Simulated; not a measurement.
Working through a geometry optimisation of CH5BOSSi, SMILES O=CSB[SiH3]

With the Python package of the program (0.2.0).

Run as a notebook:

```python
import itertools
import warnings

import dft as az
from ase.data import atomic_numbers, covalent_radii
import numpy as np
```

```python
GEOMETRY = '''
O    -2.51090    1.35710    0.83420
C    -1.37560    1.27000    1.06850
S    -0.78230   -0.28340    1.68140
B    -0.28650   -0.91350   -0.03620
Si    1.38270   -0.59820   -0.83660
H    -0.69320    2.12050    0.91410
H    -1.15090   -1.52160   -0.63510
H     1.47100   -1.16590   -2.17050
H     2.42510   -1.17740    0.06890
H     1.60360    0.86120   -0.88580
'''

warnings.simplefilter('ignore', az.DeckWarning)

ch5bossi = az.Crystal.molecule()
for line in GEOMETRY.strip().splitlines():
    symbol, *xyz = line.split()
    ch5bossi = ch5bossi.atom(symbol, [float(v) for v in xyz])
```

```python
base = ch5bossi.calculation()
base = base.basis(gaussian='def2-SVP')
base = base.functional('B3LYP')
symbols = [site.symbol for site in ch5bossi.cartesian_sites]
start = np.array([site.position_ang for site in ch5bossi.cartesian_sites], dtype=float)
def progress(event):
    if event['event'] == 'relax_step':
        row = event['data']
        print(f'step {row["step"]:3d}  E = {row["lagrangian_ev"]:.6f} eV  largest force component {row["allowed_force_max_ev_ang"]:.4f} eV/A')


report = base.relax(force_tolerance=0.02).session().plan().execute(on_event=progress).report
end = np.array(report['positions_ang'])
```

    step   1  E = -22545.291378 eV  largest force component 3.4837 eV/A
    step   2  E = -22545.540395 eV  largest force component 2.1130 eV/A
    step   3  E = -22545.610068 eV  largest force component 3.8990 eV/A
    step   4  E = -22545.858641 eV  largest force component 2.8297 eV/A
    step   5  E = -22546.151436 eV  largest force component 0.7325 eV/A
    step   6  E = -22546.349921 eV  largest force component 0.7971 eV/A
    step   7  E = -22546.533547 eV  largest force component 0.7275 eV/A
    step   8  E = -22546.648248 eV  largest force component 1.7084 eV/A
    step   9  E = -22546.576043 eV  largest force component 2.2730 eV/A
    step  10  E = -22546.727584 eV  largest force component 0.8837 eV/A
    step  11  E = -22546.783173 eV  largest force component 0.3495 eV/A
    step  12  E = -22546.815179 eV  largest force component 0.3005 eV/A
    step  13  E = -22546.828356 eV  largest force component 0.1344 eV/A
    step  14  E = -22546.833453 eV  largest force component 0.0638 eV/A
    step  15  E = -22546.834440 eV  largest force component 0.0110 eV/A

```python
for key in ('converged', 'free_energy_ev', 'reference_energy_ev', 'n_frozen', 'n_occupied', 'n_virtual'):
    print(f'{key:22s} {report[key]}')
```

    converged              True
    free_energy_ev         -22546.834690251388
    reference_energy_ev    -22546.834690251388
    n_frozen               0
    n_occupied             [27, 27]
    n_virtual              [76, 76]

```python
# pairs closer than 1.2 times the sum of covalent radii, before or after
radius = [covalent_radii[atomic_numbers[s]] for s in symbols]
span = lambda where, i, j: np.linalg.norm(where[i] - where[j])
bonded = [(i, j) for i, j in itertools.combinations(range(len(symbols)), 2) if min(span(start, i, j), span(end, i, j)) < 1.2 * (radius[i] + radius[j])]
print('pair        before    after (A)')
for i, j in bonded:
    print(f'{symbols[i]}{i}-{symbols[j]}{j}'.ljust(10), f'{span(start, i, j):8.4f} {span(end, i, j):8.4f}')
for first, second in list(itertools.combinations(bonded, 2)):
    shared = set(first) & set(second)
    if shared and symbols[(j := shared.pop())] != 'H':
        i, k = sorted((set(first) | set(second)) - {j})
        u, v = end[i] - end[j], end[k] - end[j]
        angle = np.degrees(np.arccos(np.clip(u @ v / np.linalg.norm(u) / np.linalg.norm(v), -1, 1)))
        print(f'final angle {symbols[i]}{i}-{symbols[j]}{j}-{symbols[k]}{k}: {angle:.2f} deg')
with open('ch5bossi_opt.xyz', 'w') as handle:
    handle.write(f'{len(symbols)}\nrelaxed CH5BOSSi\n')
    handle.writelines(f'{s:2s} {x:11.6f} {y:11.6f} {z:11.6f}\n' for s, (x, y, z) in zip(symbols, end))
```

    pair        before    after (A)
    O0-C1        1.1625   1.1915
    C1-S2        1.7722   1.8322
    C1-H5        1.1013   1.1147
    S2-B3        1.8955   1.7810
    B3-Si4       1.8778   2.0245
    B3-H6        1.2148   1.2061
    Si4-H7       1.4524   1.4948
    Si4-H8       1.4973   1.4952
    Si4-H9       1.4768   1.4932
    final angle O0-C1-S2: 122.25 deg
    final angle O0-C1-H5: 124.55 deg
    final angle S2-C1-H5: 113.20 deg
    final angle C1-S2-B3: 105.49 deg
    final angle S2-B3-Si4: 133.01 deg
    final angle S2-B3-H6: 110.99 deg
    final angle Si4-B3-H6: 116.00 deg
    final angle B3-Si4-H7: 107.89 deg
    final angle B3-Si4-H8: 107.92 deg
    final angle B3-Si4-H9: 116.97 deg
    final angle H7-Si4-H8: 108.01 deg
    final angle H7-Si4-H9: 107.87 deg
    final angle H8-Si4-H9: 107.88 deg

`ch5bossi_opt.xyz`, as written:
```text
10
relaxed CH5BOSSi
O    -2.120086    2.168323    1.431163
C    -1.381177    1.375711    0.935795
S    -1.752643   -0.418129    0.900359
B    -0.377370   -1.172158    0.056628
Si    1.315153   -0.426041   -0.766376
H    -0.410073    1.632702    0.452577
H    -0.520924   -2.367103   -0.021436
H     1.368660   -0.873780   -2.191534
H     2.480243   -1.028499   -0.048493
H     1.481217    1.057774   -0.745782
```

What to keep in mind:
- Total energies depend on the basis set; only differences at equal settings carry meaning.
- The end point is the stationary point reached from this start; no frequency run checks that it is a minimum, and the basis set is modest.
- b3lyp holds the VWN-RPA fit, as in Gaussian; the form of ORCA and Turbomole is b3lyp5.
- Hardware and time: 60 s on 1 thread of AMD EPYC 9B14 (Zen 4) (shared host), peak memory 0.31 GiB.
